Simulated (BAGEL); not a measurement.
# RI-MP2/6-31G(d) (density fitting with qzvpp-jkfit, spherical functions) run of BSiH4O2F (SMILES OB(F)O[SiH3])

What is the energy change on altering one bond length of BSiH4O2F at RI-MP2/6-31G* (density fitting with qzvpp-jkfit, spherical functions)? 

Program for the calculation: BAGEL 1.2.2.

3 further runs of the same task are left out: 2 that didn't finish, 1 set aside as unsound or not needed.

## Step 1: The molecule

The species is BSiH4O2F (9 atoms), meant as a singlet with charge 0. As SMILES, `OB(F)O[SiH3]`. The coordinates come from a PBE0-D4/def2-TZVP relaxation. This is one conformer, not always the lowest.

Bond lengths: O1–B2 1.359 Å, B2–F3 1.334 Å, B2–O4 1.348 Å, O4–Si5 1.655 Å, O1–H6 0.960 Å, Si5–H7 1.480 Å, Si5–H8 1.484 Å, Si5–H9 1.484 Å. Some angles: O1–B2–F3 120.0°, O1–B2–O4 121.1°, F3–B2–O4 118.9°, B2–O4–Si5 131.9°, B2–O1–H6 113.4°, O4–Si5–H7 106.4°, O4–Si5–H8 110.2°, O4–Si5–H9 110.2°, H7–Si5–H8 110.1°, H7–Si5–H9 110.1°.

## Step 2: The energy at RI-MP2/6-31G(d) (density fitting with qzvpp-jkfit, spherical functions)

job.json

```json
{ "bagel": [

{
  "title": "molecule",
  "basis": "6-31gs.json",
  "df_basis": "qzvpp-jkfit",
  "angstrom": true,
  "geometry": [
    { "atom": "O", "xyz": [      -1.614100,       0.556700,       0.394000 ] },
    { "atom": "B", "xyz": [      -0.395400,       1.157100,       0.352700 ] },
    { "atom": "F", "xyz": [      -0.277300,       2.450800,       0.657900 ] },
    { "atom": "O", "xyz": [       0.708900,       0.466900,       0.006200 ] },
    { "atom": "Si", "xyz": [       0.934200,      -1.114900,      -0.425000 ] },
    { "atom": "H", "xyz": [      -2.322500,       1.149900,       0.654100 ] },
    { "atom": "H", "xyz": [       2.381900,      -1.273900,      -0.690900 ] },
    { "atom": "H", "xyz": [       0.154500,      -1.427600,      -1.647800 ] },
    { "atom": "H", "xyz": [       0.518200,      -2.011000,       0.681800 ] }
  ]
},

{ "title": "hf" },

{ "title": "mp2", "ncore": 9 }

]}
```

The basis set 6-31G* is read from a file made from the Basis Set Exchange's data (not shown).

On the command line:

```
$ BAGEL_NUM_THREADS=1 BAGEL job.json > job.out
```

Output:

```text
* using 1 threads per process

  ===============================================================
  ===============================================================

  *** Geometry ***

  { "atom" : "O", "xyz" : [     -3.050207,      1.052011,      0.744552 ] },
  { "atom" : "B", "xyz" : [     -0.747198,      2.186602,      0.666506 ] },
  { "atom" : "F", "xyz" : [     -0.524021,      4.631341,      1.243251 ] },
  { "atom" : "O", "xyz" : [      1.339627,      0.882313,      0.011716 ] },
  { "atom" : "Si", "xyz" : [      1.765382,     -2.106856,     -0.803134 ] },
  { "atom" : "H", "xyz" : [     -4.388889,      2.172996,      1.236070 ] },
  { "atom" : "H", "xyz" : [      4.501139,     -2.407322,     -1.305612 ] },
  { "atom" : "H", "xyz" : [      0.291963,     -2.697773,     -3.113891 ] },
  { "atom" : "H", "xyz" : [      0.979256,     -3.800239,      1.288415 ] },

  Number of auxiliary basis functions:      506

  Since a DF basis is specified, we compute 2- and 3-index integrals:
    o Being stored without compression. Storage requirement is 0.027 GB

  Number of basis functions:       82
  Number of electrons      :       48

    * METHOD: MOLECULE                             0.27

  *** RHF ***

  === Nuclear Repulsion ===
   222.1062251015

      * DIIS with orbital gradients will be used.

  === RHF iteration (6-31gs.json) ===
      0       -565.01689344          0.02383316           0.07
      1       -565.21901838          0.01431366           0.06
      2       -565.30280168          0.00128695           0.06
      3       -565.30390555          0.00041665           0.07
      4       -565.30398539          0.00009374           0.07
      5       -565.30399091          0.00002243           0.07
      6       -565.30399131          0.00000731           0.07
      7       -565.30399136          0.00000210           0.07
      8       -565.30399136          0.00000098           0.06
      9       -565.30399136          0.00000027           0.06
     10       -565.30399136          0.00000012           0.06
     11       -565.30399136          0.00000004           0.06
     12       -565.30399136          0.00000001           0.06
     13       -565.30399136          0.00000000           0.06
    * SCF iteration converged.

    * Permanent dipole moment:
           (    0.516984,     0.201617,    -0.031201) a.u.

    * METHOD: HF                                   1.10

  *** RHF ***

  === Nuclear Repulsion ===
   222.1062251015

      * DIIS with orbital gradients will be used.

  === RHF iteration (6-31gs.json) ===
      0       -565.30399136          0.00000000           0.06
    * SCF iteration converged.

    * Permanent dipole moment:
           (    0.516984,     0.201617,    -0.031201) a.u.

  === DF-MP2 calculation ===

    * freezing 9 orbitals
    * 3-index integral transformation done
    * assembly done

      MP2 correlation energy:   -0.6666832976      0.04

      MP2 total energy:       -565.9706746593

    * METHOD: MP2                                  0.19

  ===============================================================
```

Run time: 1.8 s. Hardware: 1 thread of AMD EPYC 7B13 (Zen 3), shared host; peak memory 0.12 GiB.

## Step 3: The distorted shape at the same level

mp2.json

```json
{ "bagel" : [

{
  "title" : "molecule",
  "basis" : "6-31gs.json",
  "df_basis" : "qzvpp-jkfit",
  "angstrom" : true,
  "geometry" : [
    { "atom" : "O", "xyz" : [   -1.224272,    0.713041,    1.005366 ] },
    { "atom" : "B", "xyz" : [   -0.005572,    1.313441,    0.964066 ] },
    { "atom" : "F", "xyz" : [    0.112528,    2.607141,    1.269266 ] },
    { "atom" : "O", "xyz" : [    1.098728,    0.623241,    0.617566 ] },
    { "atom" : "Si", "xyz" : [    1.324028,   -0.958559,    0.186366 ] },
    { "atom" : "H", "xyz" : [   -1.932672,    1.306241,    1.265466 ] },
    { "atom" : "H", "xyz" : [    2.771728,   -1.117559,   -0.079534 ] },
    { "atom" : "H", "xyz" : [    0.154500,   -1.427600,   -1.647800 ] },
    { "atom" : "H", "xyz" : [    0.908028,   -1.854659,    1.293166 ] }
  ]
},
{
  "title" : "hf"
},
{
  "title" : "mp2",
  "ncore" : 9
}

]}
```

The basis set 6-31G* is read from a file made from the Basis Set Exchange's data (not shown).

On the command line:

```
$ BAGEL_NUM_THREADS=1 BAGEL mp2.json > mp2.out
```

Output:

```text
* using 1 threads per process

  ===============================================================
  ===============================================================

  *** Geometry ***

  { "atom" : "O", "xyz" : [     -2.313539,      1.347452,      1.899866 ] },
  { "atom" : "B", "xyz" : [     -0.010530,      2.482044,      1.821821 ] },
  { "atom" : "F", "xyz" : [      0.212647,      4.926782,      2.398565 ] },
  { "atom" : "O", "xyz" : [      2.076295,      1.177755,      1.167031 ] },
  { "atom" : "Si", "xyz" : [      2.502050,     -1.811414,      0.352181 ] },
  { "atom" : "H", "xyz" : [     -3.652221,      2.468438,      2.391384 ] },
  { "atom" : "H", "xyz" : [      5.237807,     -2.111880,     -0.150297 ] },
  { "atom" : "H", "xyz" : [      0.291963,     -2.697773,     -3.113891 ] },
  { "atom" : "H", "xyz" : [      1.715924,     -3.504798,      2.443730 ] },

  Number of auxiliary basis functions:      506

  Since a DF basis is specified, we compute 2- and 3-index integrals:
    o Being stored without compression. Storage requirement is 0.027 GB

  Number of basis functions:       82
  Number of electrons      :       48

    * METHOD: MOLECULE                             0.27

  *** RHF ***

  === Nuclear Repulsion ===
   219.7177601491

      * DIIS with orbital gradients will be used.

  === RHF iteration (6-31gs.json) ===
      0       -564.93023309          0.02379721           0.07
      1       -565.13273995          0.01435939           0.06
      2       -565.21748037          0.00128761           0.06
      3       -565.21859614          0.00046526           0.06
      4       -565.21869740          0.00009742           0.06
      5       -565.21870351          0.00002359           0.06
      6       -565.21870396          0.00000786           0.06
      7       -565.21870402          0.00000225           0.06
      8       -565.21870402          0.00000106           0.06
      9       -565.21870402          0.00000028           0.06
     10       -565.21870402          0.00000013           0.06
     11       -565.21870402          0.00000004           0.06
     12       -565.21870402          0.00000001           0.06
     13       -565.21870402          0.00000000           0.06
    * SCF iteration converged.

    * Permanent dipole moment:
           (    0.219405,     0.038718,    -0.558140) a.u.

    * METHOD: HF                                   1.08

  *** RHF ***

  === Nuclear Repulsion ===
   219.7177601491

      * DIIS with orbital gradients will be used.

  === RHF iteration (6-31gs.json) ===
      0       -565.21870402          0.00000000           0.06
    * SCF iteration converged.

    * Permanent dipole moment:
           (    0.219405,     0.038718,    -0.558140) a.u.

  === DF-MP2 calculation ===

    * freezing 9 orbitals
    * 3-index integral transformation done
    * assembly done

      MP2 correlation energy:   -0.6749015857      0.04

      MP2 total energy:       -565.8936056091

    * METHOD: MP2                                  0.19

  ===============================================================
```

Run time: 1.8 s. Hardware: 1 thread of AMD EPYC 7B13 (Zen 3), shared host; peak memory 0.12 GiB.

## Step 4: Summary of results

Level: RI-MP2/6-31G* (density fitting with qzvpp-jkfit, spherical functions), 9 core orbitals frozen.

| quantity | value |
| --- | --- |
| first shape: total energy | -565.97067 Eh |
| first shape: correlation energy (9 core orbitals frozen) | -666.7 mEh |
| distorted shape: total energy | -565.89361 Eh |
| distorted shape: correlation energy (9 core orbitals frozen) | -674.9 mEh |
| energy change with the Si5–H8 bond stretched from 1.484 to 2.225 Å | 2.097 eV |

What this shows: With the Si5–H8 bond stretched from 1.484 to 2.225 Å the energy rises by 2.10 eV (202 kJ/mol). The first shape isn't relaxed at this level, so the change isn't measured from a minimum.
